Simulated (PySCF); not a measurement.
**C₂H₇GaS: core binding energies at several levels of theory**

How much do the core binding energies of C₂H₇GaS (`C[S][GaH][CH3]`) depend on the level of theory, and what does each level cost?

Computed with PySCF 2.14.0, with density-fitted response routines of our own, on a single molecule in the gas phase. Atoms count from 0, in the outputs and in this text.

**1. The molecule as given**

11 atoms, charge 0, multiplicity 1; geometry from: GFN2-xTB. The atoms were then displaced at random by about 0.01 Å, so the start is not that level's minimum.

Bonds of the start (Å): C0–S1 1.80, S1–Ga2 2.23, Ga2–C3 2.08, C0–H4 1.09, C0–H5 1.11, C0–H6 1.11, Ga2–H7 1.59, C3–H8 1.09, C3–H9 1.09, C3–H10 1.06.

**2. Geometry optimisation at PBE0-D3(BJ)/def2-SVP**

The job: settings as JSON, then the geometry in Å.

```
{"job": {"xc": "PBE0", "basis": "def2-SVP", "d3": "d3bj", "grid": 1, "shake": 0.01, "kind": "geom"}, "charge": 0, "multiplicity": 1}
C     -2.479390    -0.143620     0.295810
S     -1.005300    -0.917480     0.986750
Ga     0.563030     0.208380    -0.135990
C      2.590970    -0.067600     0.259330
H     -3.150730    -0.910270    -0.094270
H     -3.002580     0.430760     1.085560
H     -2.215500     0.561410    -0.518490
H     -0.028120     1.218850    -1.210390
H      2.723020    -1.127750     0.481670
H      2.845580     0.483110     1.169100
H      3.197130     0.238370    -0.549820
```

Run with:

```bash
$ OMP_NUM_THREADS=1 python probes_run.py task.json out
```

This one command runs all jobs of the session in turn.

What it wrote:

```text
step   0  E = -2402.57761718  max force = 0.049809
step   1  E = -2402.58384701  max force = 0.006340
step   2  E = -2402.58415064  max force = 0.000974
step   3  E = -2402.58418395  max force = 0.000581
step   4  E = -2402.58419023  max force = 0.000275
optimisation converged
```

Run time: 25 s. Hardware: 1 thread of Arm Neoverse V1, shared host; peak memory 0.45 GiB.

The steps of the relaxation:

| step | energy from step 0 (eV) | largest force component (eV/Å) |
| --- | --- | --- |
| 0 | 0.0000 | 2.5613 |
| 1 | -0.1695 | 0.3260 |
| 2 | -0.1778 | 0.0501 |
| 3 | -0.1787 | 0.0299 |
| 4 | -0.1789 | 0.0141 |

Distances of close pairs at the start and the end, largest changes first:

| bond | before (Å) | after (Å) | change (Å) |
| --- | --- | --- | --- |
| Ga2–C3 | 2.084 | 1.961 | -0.124 |
| C3–H10 | 1.056 | 1.099 | +0.043 |
| S1–Ga2 | 2.233 | 2.200 | -0.034 |
| C0–S1 | 1.803 | 1.824 | +0.021 |
| Ga2–H7 | 1.589 | 1.571 | -0.018 |
| C0–H6 | 1.109 | 1.099 | -0.010 |
| C0–H5 | 1.108 | 1.099 | -0.009 |
| C3–H8 | 1.091 | 1.100 | +0.009 |

The next job starts from the end point, and lists it.

| at the end point | value |
| --- | --- |
| point group (found at 0.08 Å tolerance) | C1 |
| rotational constants (GHz, main isotopes) | 10.103, 1.892, 1.627 |
| dipole moment (D) | 1.07 |

**3. Core holes by ΔSCF: SCAN, X2C**

The job: settings as JSON, then the geometry in Å.

```
{"job": {"kind": "xps"}, "charge": 0, "multiplicity": 1}
C     -2.474591    -0.120290     0.284886
S     -0.922990    -0.809613     0.950548
Ga     0.633706     0.280219    -0.157646
C      2.499998    -0.124931     0.286025
H     -3.106999    -0.946966    -0.066831
H     -3.005375     0.418555     1.081777
H     -2.288233     0.568016    -0.550996
H      0.098600     1.307530    -1.219345
H      2.628361    -1.195100     0.505664
H      2.794995     0.438902     1.185657
H      3.179992     0.157707    -0.530295
```

Level: delta-SCF UKS SCAN, pcX-2 on the ionised atom, pcseg-1 elsewhere, spin-free X2C.

What it wrote:

```text
ground state, core basis on atom 0 (C), 139 functions
  cycle   1  E = -2419.23618088  |g| = 5.05e-01
  cycle   2  E = -2419.13552588  |g| = 7.41e-01
  cycle   3  E = -2419.30467636  |g| = 1.07e-01
  cycle   4  E = -2419.30861913  |g| = 4.34e-02
  cycle   5  E = -2419.30921298  |g| = 1.17e-02
  cycle   6  E = -2419.30925709  |g| = 2.12e-03
  cycle   7  E = -2419.30925881  |g| = 7.01e-04
  cycle   8  E = -2419.30925920  |g| = 1.56e-04
  E(ground) = -2419.58355731 Eh
hole in C 1s of atom 0
  cycle   1  E = -2408.03491263  |g| = 1.50e+00
  cycle   2  E = -2406.67235783  |g| = 2.10e+00
  cycle   3  E = -2408.41728321  |g| = 5.45e-01
  cycle   4  E = -2408.53087440  |g| = 3.40e-01
  cycle   5  E = -2408.60576806  |g| = 8.41e-02
  cycle   6  E = -2408.60891183  |g| = 2.54e-02
  cycle   7  E = -2408.60932378  |g| = 7.47e-03
  cycle   8  E = -2408.60936340  |g| = 2.99e-03
  cycle   9  E = -2408.60937203  |g| = 1.72e-03
  cycle  10  E = -2408.60937471  |g| = 6.98e-04
  cycle  11  E = -2408.60937607  |g| = 2.36e-04
  E(ion) = -2408.88452611 Eh   <S^2> = 0.7745   hole on atom = 1.000   binding energy = 291.135 eV
ground state, core basis on atom 1 (S), 150 functions
  cycle   1  E = -2419.45612075  |g| = 4.05e-01
  cycle   2  E = -2419.45564753  |g| = 5.45e-02
  cycle   3  E = -2419.45397351  |g| = 9.25e-02
  cycle   4  E = -2419.45656787  |g| = 5.88e-03
  cycle   5  E = -2419.45656880  |g| = 3.20e-03
  cycle   6  E = -2419.45657175  |g| = 3.35e-04
  E(ground) = -2419.71684882 Eh
hole in S 1s of atom 1
  cycle   1  E = -2327.23259408  |g| = 5.08e+00
  cycle   2  E = -2326.97734295  |g| = 2.38e+00
  cycle   3  E = -2325.68448314  |g| = 1.83e+00
  cycle   4  E = -2328.39429804  |g| = 3.43e-01
  cycle   5  E = -2328.44966096  |g| = 1.73e-01
  cycle   6  E = -2328.46543736  |g| = 5.09e-02
  cycle   7  E = -2328.46660105  |g| = 1.97e-02
  cycle   8  E = -2328.46680000  |g| = 8.12e-03
  cycle   9  E = -2328.46683964  |g| = 1.30e-03
  cycle  10  E = -2328.46684129  |g| = 4.23e-04
  E(ion) = -2328.71820302 Eh   <S^2> = 0.7515   hole on atom = 1.000   binding energy = 2476.199 eV
hole in S 2p of atom 1
  cycle   1  E = -2412.78528466  |g| = 1.53e+00
  cycle   2  E = -2412.39776519  |g| = 1.46e+00
  cycle   3  E = -2413.14116058  |g| = 3.97e-01
  cycle   4  E = -2413.23283823  |g| = 1.44e-01
  cycle   5  E = -2413.24145609  |g| = 7.05e-02
  cycle   6  E = -2413.24437662  |g| = 1.67e-02
  cycle   7  E = -2413.24452078  |g| = 7.54e-03
  cycle   8  E = -2413.24455324  |g| = 1.54e-03
  cycle   9  E = -2413.24455458  |g| = 8.88e-04
  cycle  10  E = -2413.24455570  |g| = 4.88e-04
  E(ion) = -2413.50969977 Eh   <S^2> = 0.7547   hole on atom = 1.001   binding energy = 168.905 eV
  2p3/2 = 168.356 eV   2p1/2 = 169.593 eV
ground state, core basis on atom 3 (C), 139 functions
  cycle   1  E = -2419.30897441  |g| = 6.23e-02
  cycle   2  E = -2419.30836183  |g| = 5.12e-02
  cycle   3  E = -2419.30890315  |g| = 3.17e-02
  cycle   4  E = -2419.30924392  |g| = 3.58e-03
  cycle   5  E = -2419.30924618  |g| = 6.48e-04
  cycle   6  E = -2419.30924499  |g| = 1.09e-04
  E(ground) = -2419.58381333 Eh
hole in C 1s of atom 3
  cycle   1  E = -2408.07342039  |g| = 1.50e+00
  cycle   2  E = -2407.36194463  |g| = 1.80e+00
  cycle   3  E = -2408.56819779  |g| = 3.82e-01
  cycle   4  E = -2408.54019793  |g| = 3.84e-01
  cycle   5  E = -2408.64894186  |g| = 6.27e-02
  cycle   6  E = -2408.65125474  |g| = 2.82e-02
  cycle   7  E = -2408.65170233  |g| = 1.05e-02
  cycle   8  E = -2408.65176556  |g| = 2.55e-03
  cycle   9  E = -2408.65177340  |g| = 8.45e-04
  cycle  10  E = -2408.65177367  |g| = 3.33e-04
  E(ion) = -2408.92515217 Eh   <S^2> = 0.7681   hole on atom = 1.000   binding energy = 290.037 eV
```

Run time: 19 s. Hardware: 1 thread of Arm Neoverse V1, shared host; peak memory 0.46 GiB.

Binding energies by hole, beside the orbital energy of the ground state; the difference holds orbital relaxation and, for a density functional, its self-interaction error:

| hole | stands for | environment | ΔSCF (eV; 2p as the shell's mean) | −ε (eV) | ⟨S²⟩ |
| --- | --- | --- | --- | --- | --- |
| C1s on C0 | C0 | methyl carbon bonded to S | 291.14 | 274.4 | 0.774 |
| S1s on S1 | S1 | sulfur bonded to C, Ga | 2476.20 | 2414.6 | 0.751 |
| S2p on S1 | S1 | sulfur bonded to C, Ga | 168.77 | 157.6 | 0.755 |
| C1s on C3 | C3 | methyl carbon bonded to Ga | 290.04 | 273.4 | 0.768 |

With the spin-orbit splitting: S1 2p3/2 168.36, 2p1/2 169.59 eV. The table gives each 2p level as the mean over the whole 2p shell (two parts 2p3/2, one part 2p1/2), which differs a little from the single hole in the log.

**4. Core-electron binding energies: B3LYP, X2C**

Settings changed since step 3:

```diff
@@ -1,2 +1,2 @@
-{"job": {"kind": "xps"}, "charge": 0, "multiplicity": 1}
+{"job": {"kind": "xps", "xc": "B3LYP"}, "charge": 0, "multiplicity": 1}
 C     -2.474591    -0.120290     0.284886
```

Level: delta-SCF UKS B3LYP, pcX-2 on the ionised atom, pcseg-1 elsewhere, spin-free X2C.

What it wrote:

```text
ground state, core basis on atom 0 (C), 139 functions
  cycle   1  E = -2419.43445534  |g| = 4.25e-01
  cycle   2  E = -2419.39144605  |g| = 5.60e-01
  cycle   3  E = -2419.48787226  |g| = 4.55e-02
  cycle   4  E = -2419.48850050  |g| = 2.19e-02
  cycle   5  E = -2419.48865235  |g| = 6.56e-03
  cycle   6  E = -2419.48866501  |g| = 7.04e-04
  cycle   7  E = -2419.48866407  |g| = 2.50e-04
  E(ground) = -2419.49182913 Eh
hole in C 1s of atom 0
  cycle   1  E = -2408.22172138  |g| = 1.51e+00
  cycle   2  E = -2407.40076501  |g| = 1.90e+00
  cycle   3  E = -2408.72987258  |g| = 3.37e-01
  cycle   4  E = -2408.77288974  |g| = 1.60e-01
  cycle   5  E = -2408.78718723  |g| = 4.45e-02
  cycle   6  E = -2408.78820588  |g| = 8.62e-03
  cycle   7  E = -2408.78825457  |g| = 2.15e-03
  cycle   8  E = -2408.78825885  |g| = 9.84e-04
  cycle   9  E = -2408.78825955  |g| = 4.60e-04
  E(ion) = -2408.79142501 Eh   <S^2> = 0.7622   hole on atom = 1.000   binding energy = 291.173 eV
ground state, core basis on atom 1 (S), 150 functions
  cycle   1  E = -2419.62349644  |g| = 2.23e-01
  cycle   2  E = -2419.62359171  |g| = 3.77e-02
  cycle   3  E = -2419.62358049  |g| = 2.56e-02
  cycle   4  E = -2419.62368969  |g| = 7.48e-03
  cycle   5  E = -2419.62370660  |g| = 1.04e-03
  cycle   6  E = -2419.62370993  |g| = 8.40e-05
  E(ground) = -2419.62692087 Eh
hole in S 1s of atom 1
  cycle   1  E = -2327.48246126  |g| = 5.14e+00
  cycle   2  E = -2327.79426318  |g| = 2.20e+00
  cycle   3  E = -2328.27647459  |g| = 9.04e-01
  cycle   4  E = -2328.65681771  |g| = 2.89e-01
  cycle   5  E = -2328.70036117  |g| = 7.68e-02
  cycle   6  E = -2328.70319375  |g| = 2.26e-02
  cycle   7  E = -2328.70345317  |g| = 5.56e-03
  cycle   8  E = -2328.70346758  |g| = 7.11e-04
  cycle   9  E = -2328.70346991  |g| = 4.05e-04
  E(ion) = -2328.70665102 Eh   <S^2> = 0.7516   hole on atom = 1.000   binding energy = 2474.067 eV
hole in S 2p of atom 1
  cycle   1  E = -2412.98303776  |g| = 1.52e+00
  cycle   2  E = -2412.90372506  |g| = 1.27e+00
  cycle   3  E = -2413.39879283  |g| = 2.15e-01
  cycle   4  E = -2413.42166061  |g| = 1.01e-01
  cycle   5  E = -2413.42663797  |g| = 3.32e-02
  cycle   6  E = -2413.42725431  |g| = 2.63e-03
  cycle   7  E = -2413.42725921  |g| = 1.26e-03
  cycle   8  E = -2413.42725908  |g| = 4.24e-04
  E(ion) = -2413.43055712 Eh   <S^2> = 0.7530   hole on atom = 1.001   binding energy = 168.612 eV
  2p3/2 = 168.107 eV   2p1/2 = 169.331 eV
ground state, core basis on atom 3 (C), 139 functions
  cycle   1  E = -2419.48876037  |g| = 4.23e-02
  cycle   2  E = -2419.48873165  |g| = 1.81e-02
  cycle   3  E = -2419.48874703  |g| = 1.62e-02
  cycle   4  E = -2419.48881630  |g| = 1.05e-03
  cycle   5  E = -2419.48881765  |g| = 2.68e-04
  E(ground) = -2419.49218061 Eh
hole in C 1s of atom 3
  cycle   1  E = -2408.25604925  |g| = 1.51e+00
  cycle   2  E = -2407.72080642  |g| = 1.73e+00
  cycle   3  E = -2408.78839147  |g| = 2.77e-01
  cycle   4  E = -2408.80669086  |g| = 1.67e-01
  cycle   5  E = -2408.82634103  |g| = 3.04e-02
  cycle   6  E = -2408.82697171  |g| = 6.85e-03
  cycle   7  E = -2408.82699705  |g| = 3.02e-03
  cycle   8  E = -2408.82700248  |g| = 9.59e-04
  cycle   9  E = -2408.82700543  |g| = 3.58e-04
  E(ion) = -2408.83028804 Eh   <S^2> = 0.7604   hole on atom = 1.000   binding energy = 290.125 eV
```

Run time: 25 s. Hardware: 1 thread of Arm Neoverse V1, shared host; peak memory 0.55 GiB.

The holes in one table. −ε is the ground-state orbital energy:

| hole | stands for | environment | ΔSCF (eV; 2p as the shell's mean) | −ε (eV) | ⟨S²⟩ |
| --- | --- | --- | --- | --- | --- |
| C1s on C0 | C0 | methyl carbon bonded to S | 291.17 | 277.7 | 0.762 |
| S1s on S1 | S1 | sulfur bonded to C, Ga | 2474.07 | 2424.7 | 0.752 |
| S2p on S1 | S1 | sulfur bonded to C, Ga | 168.51 | 159.9 | 0.753 |
| C1s on C3 | C3 | methyl carbon bonded to Ga | 290.12 | 276.7 | 0.760 |

With the spin-orbit splitting: S1 2p3/2 168.11, 2p1/2 169.33 eV. The table gives each 2p level as the mean over the whole 2p shell (two parts 2p3/2, one part 2p1/2), which differs a little from the single hole in the log.

**5. Core-electron binding energies: PBE0, X2C**

Settings changed since step 4:

```diff
@@ -1,2 +1,2 @@
-{"job": {"kind": "xps", "xc": "B3LYP"}, "charge": 0, "multiplicity": 1}
+{"job": {"kind": "xps", "xc": "PBE0"}, "charge": 0, "multiplicity": 1}
 C     -2.474591    -0.120290     0.284886
```

With the program's defaults for keys left out, this is: delta-SCF UKS PBE0, pcX-2 on the ionised atom, pcseg-1 elsewhere, spin-free X2C.

What it wrote:

```text
ground state, core basis on atom 0 (C), 139 functions
  cycle   1  E = -2418.86875648  |g| = 3.74e-01
  cycle   2  E = -2418.85002661  |g| = 4.45e-01
  cycle   3  E = -2418.91101061  |g| = 3.30e-02
  cycle   4  E = -2418.91133772  |g| = 1.49e-02
  cycle   5  E = -2418.91140362  |g| = 4.87e-03
  cycle   6  E = -2418.91141085  |g| = 5.28e-04
  cycle   7  E = -2418.91141162  |g| = 1.78e-04
  E(ground) = -2418.91436348 Eh
hole in C 1s of atom 0
  cycle   1  E = -2407.66453162  |g| = 1.51e+00
  cycle   2  E = -2407.05457495  |g| = 1.75e+00
  cycle   3  E = -2408.18170166  |g| = 3.13e-01
  cycle   4  E = -2408.22218245  |g| = 1.16e-01
  cycle   5  E = -2408.22944813  |g| = 3.34e-02
  cycle   6  E = -2408.23002826  |g| = 7.12e-03
  cycle   7  E = -2408.23006579  |g| = 2.13e-03
  cycle   8  E = -2408.23007309  |g| = 8.62e-04
  cycle   9  E = -2408.23007372  |g| = 3.23e-04
  E(ion) = -2408.23302931 Eh   <S^2> = 0.7663   hole on atom = 1.000   binding energy = 290.654 eV
ground state, core basis on atom 1 (S), 150 functions
  cycle   1  E = -2419.04694012  |g| = 2.77e-01
  cycle   2  E = -2419.04701495  |g| = 3.00e-02
  cycle   3  E = -2419.04700239  |g| = 2.26e-02
  cycle   4  E = -2419.04709670  |g| = 5.34e-03
  cycle   5  E = -2419.04710293  |g| = 6.64e-04
  cycle   6  E = -2419.04710284  |g| = 4.81e-05
  E(ground) = -2419.05022908 Eh
hole in S 1s of atom 1
  cycle   1  E = -2326.92843546  |g| = 5.13e+00
  cycle   2  E = -2327.38321791  |g| = 2.06e+00
  cycle   3  E = -2327.86787162  |g| = 7.47e-01
  cycle   4  E = -2328.11783809  |g| = 2.39e-01
  cycle   5  E = -2328.14732788  |g| = 6.00e-02
  cycle   6  E = -2328.14908671  |g| = 1.38e-02
  cycle   7  E = -2328.14918248  |g| = 3.23e-03
  cycle   8  E = -2328.14918732  |g| = 3.84e-04
  E(ion) = -2328.15228257 Eh   <S^2> = 0.7516   hole on atom = 1.000   binding energy = 2473.459 eV
hole in S 2p of atom 1
  cycle   1  E = -2412.41332242  |g| = 1.52e+00
  cycle   2  E = -2412.42240400  |g| = 1.17e+00
  cycle   3  E = -2412.83587341  |g| = 1.85e-01
  cycle   4  E = -2412.85302997  |g| = 8.46e-02
  cycle   5  E = -2412.85655855  |g| = 2.55e-02
  cycle   6  E = -2412.85691548  |g| = 2.04e-03
  cycle   7  E = -2412.85691786  |g| = 1.02e-03
  cycle   8  E = -2412.85691770  |g| = 2.87e-04
  E(ion) = -2412.86011546 Eh   <S^2> = 0.7536   hole on atom = 1.001   binding energy = 168.442 eV
  2p3/2 = 167.941 eV   2p1/2 = 169.162 eV
ground state, core basis on atom 3 (C), 139 functions
  cycle   1  E = -2418.91123804  |g| = 5.81e-02
  cycle   2  E = -2418.91122033  |g| = 1.71e-02
  cycle   3  E = -2418.91121310  |g| = 1.77e-02
  cycle   4  E = -2418.91130344  |g| = 1.11e-03
  cycle   5  E = -2418.91130319  |g| = 1.29e-04
  E(ground) = -2418.91441951 Eh
hole in C 1s of atom 3
  cycle   1  E = -2407.69864081  |g| = 1.51e+00
  cycle   2  E = -2407.32324105  |g| = 1.60e+00
  cycle   3  E = -2408.23778355  |g| = 2.54e-01
  cycle   4  E = -2408.25919955  |g| = 1.17e-01
  cycle   5  E = -2408.26845445  |g| = 2.47e-02
  cycle   6  E = -2408.26887211  |g| = 4.47e-03
  cycle   7  E = -2408.26888587  |g| = 2.41e-03
  cycle   8  E = -2408.26888992  |g| = 1.01e-03
  cycle   9  E = -2408.26889065  |g| = 3.49e-04
  E(ion) = -2408.27193931 Eh   <S^2> = 0.7636   hole on atom = 1.000   binding energy = 289.597 eV
```

It took 25 s on 1 thread of Arm Neoverse V1, shared host; peak memory 0.55 GiB.

The holes in one table. −ε is the ground-state orbital energy:

| hole | stands for | environment | ΔSCF (eV; 2p as the shell's mean) | −ε (eV) | ⟨S²⟩ |
| --- | --- | --- | --- | --- | --- |
| C1s on C0 | C0 | methyl carbon bonded to S | 290.65 | 279.1 | 0.766 |
| S1s on S1 | S1 | sulfur bonded to C, Ga | 2473.46 | 2429.4 | 0.752 |
| S2p on S1 | S1 | sulfur bonded to C, Ga | 168.35 | 161.0 | 0.754 |
| C1s on C3 | C3 | methyl carbon bonded to Ga | 289.60 | 278.1 | 0.764 |

With the spin-orbit splitting: S1 2p3/2 167.94, 2p1/2 169.16 eV. The table gives each 2p level as the mean over the whole 2p shell (two parts 2p3/2, one part 2p1/2), which differs a little from the single hole in the log.

**6. Core holes by ΔSCF: PBE, X2C**

Settings changed since step 5:

```diff
@@ -1,2 +1,2 @@
-{"job": {"kind": "xps", "xc": "PBE0"}, "charge": 0, "multiplicity": 1}
+{"job": {"kind": "xps", "xc": "PBE"}, "charge": 0, "multiplicity": 1}
 C     -2.474591    -0.120290     0.284886
```

Level: delta-SCF UKS PBE, pcX-2 on the ionised atom, pcseg-1 elsewhere, spin-free X2C.

What it wrote:

```text
ground state, core basis on atom 0 (C), 139 functions
  cycle   1  E = -2418.74935335  |g| = 5.46e-01
  cycle   2  E = -2418.56174371  |g| = 9.26e-01
  cycle   3  E = -2418.82944655  |g| = 1.25e-01
  cycle   4  E = -2418.83502214  |g| = 5.50e-02
  cycle   5  E = -2418.83597651  |g| = 1.34e-02
  cycle   6  E = -2418.83603834  |g| = 2.49e-03
  cycle   7  E = -2418.83603901  |g| = 8.85e-04
  cycle   8  E = -2418.83603832  |g| = 2.94e-04
  E(ground) = -2418.84004052 Eh
hole in C 1s of atom 0
  cycle   1  E = -2407.60194017  |g| = 1.52e+00
  cycle   2  E = -2405.69327541  |g| = 2.36e+00
  cycle   3  E = -2407.85706068  |g| = 6.72e-01
  cycle   4  E = -2408.03265611  |g| = 4.46e-01
  cycle   5  E = -2408.16281618  |g| = 1.09e-01
  cycle   6  E = -2408.16771985  |g| = 4.62e-02
  cycle   7  E = -2408.16899382  |g| = 1.22e-02
  cycle   8  E = -2408.16907455  |g| = 3.55e-03
  cycle   9  E = -2408.16908520  |g| = 5.36e-04
  cycle  10  E = -2408.16908552  |g| = 2.47e-04
  E(ion) = -2408.17309422 Eh   <S^2> = 0.7630   hole on atom = 1.000   binding energy = 290.262 eV
ground state, core basis on atom 1 (S), 150 functions
  cycle   1  E = -2418.97254178  |g| = 3.54e-01
  cycle   2  E = -2418.97259615  |g| = 4.51e-02
  cycle   3  E = -2418.97237531  |g| = 4.33e-02
  cycle   4  E = -2418.97270474  |g| = 1.55e-02
  cycle   5  E = -2418.97278743  |g| = 2.95e-03
  cycle   6  E = -2418.97278787  |g| = 4.10e-04
  E(ground) = -2418.97697745 Eh
hole in S 1s of atom 1
  cycle   1  E = -2326.89294134  |g| = 5.18e+00
  cycle   2  E = -2325.54820356  |g| = 2.80e+00
  cycle   3  E = -2319.53541037  |g| = 2.64e+00
  cycle   4  E = -2328.02641069  |g| = 3.60e-01
  cycle   5  E = -2328.09869556  |g| = 2.00e-01
  cycle   6  E = -2328.12004199  |g| = 6.62e-02
  cycle   7  E = -2328.12228116  |g| = 2.43e-02
  cycle   8  E = -2328.12257655  |g| = 7.86e-03
  cycle   9  E = -2328.12261467  |g| = 1.86e-03
  cycle  10  E = -2328.12261606  |g| = 3.42e-04
  E(ion) = -2328.12676383 Eh   <S^2> = 0.7512   hole on atom = 1.000   binding energy = 2472.160 eV
hole in S 2p of atom 1
  cycle   1  E = -2412.34772067  |g| = 1.53e+00
  cycle   2  E = -2411.15764327  |g| = 1.84e+00
  cycle   3  E = -2412.46833176  |g| = 6.86e-01
  cycle   4  E = -2412.77484547  |g| = 1.92e-01
  cycle   5  E = -2412.78249518  |g| = 1.38e-01
  cycle   6  E = -2412.79393349  |g| = 1.92e-02
  cycle   7  E = -2412.79414234  |g| = 9.12e-03
  cycle   8  E = -2412.79419041  |g| = 1.15e-03
  cycle   9  E = -2412.79419100  |g| = 2.27e-04
  E(ion) = -2412.79847684 Eh   <S^2> = 0.7520   hole on atom = 1.001   binding energy = 168.126 eV
  2p3/2 = 167.598 eV   2p1/2 = 168.833 eV
ground state, core basis on atom 3 (C), 139 functions
  cycle   1  E = -2418.83590268  |g| = 7.20e-02
  cycle   2  E = -2418.83578466  |g| = 2.66e-02
  cycle   3  E = -2418.83560790  |g| = 3.66e-02
  cycle   4  E = -2418.83597397  |g| = 2.79e-03
  cycle   5  E = -2418.83597640  |g| = 7.91e-04
  cycle   6  E = -2418.83597809  |g| = 1.68e-04
  E(ground) = -2418.84019555 Eh
hole in C 1s of atom 3
  cycle   1  E = -2407.63488467  |g| = 1.52e+00
  cycle   2  E = -2405.91251871  |g| = 2.23e+00
  cycle   3  E = -2408.03280191  |g| = 5.01e-01
  cycle   4  E = -2407.93975926  |g| = 5.84e-01
  cycle   5  E = -2408.19484950  |g| = 1.28e-01
  cycle   6  E = -2408.20580826  |g| = 4.74e-02
  cycle   7  E = -2408.20705223  |g| = 1.96e-02
  cycle   8  E = -2408.20726770  |g| = 5.74e-03
  cycle   9  E = -2408.20728899  |g| = 1.07e-03
  cycle  10  E = -2408.20728907  |g| = 3.72e-04
  E(ion) = -2408.21141022 Eh   <S^2> = 0.7611   hole on atom = 1.000   binding energy = 289.224 eV
```

Run time: 12 s. Hardware: 1 thread of Arm Neoverse V1, shared host; peak memory 0.45 GiB.

Binding energies by hole, beside the orbital energy of the ground state; the difference holds orbital relaxation and, for a density functional, its self-interaction error:

| hole | stands for | environment | ΔSCF (eV; 2p as the shell's mean) | −ε (eV) | ⟨S²⟩ |
| --- | --- | --- | --- | --- | --- |
| C1s on C0 | C0 | methyl carbon bonded to S | 290.26 | 269.8 | 0.763 |
| S1s on S1 | S1 | sulfur bonded to C, Ga | 2472.16 | 2402.6 | 0.751 |
| S2p on S1 | S1 | sulfur bonded to C, Ga | 168.01 | 154.4 | 0.752 |
| C1s on C3 | C3 | methyl carbon bonded to Ga | 289.22 | 268.9 | 0.761 |

With the spin-orbit splitting: S1 2p3/2 167.60, 2p1/2 168.83 eV. The table gives each 2p level as the mean over the whole 2p shell (two parts 2p3/2, one part 2p1/2), which differs a little from the single hole in the log.

(Part 1 of 2 ends here.)
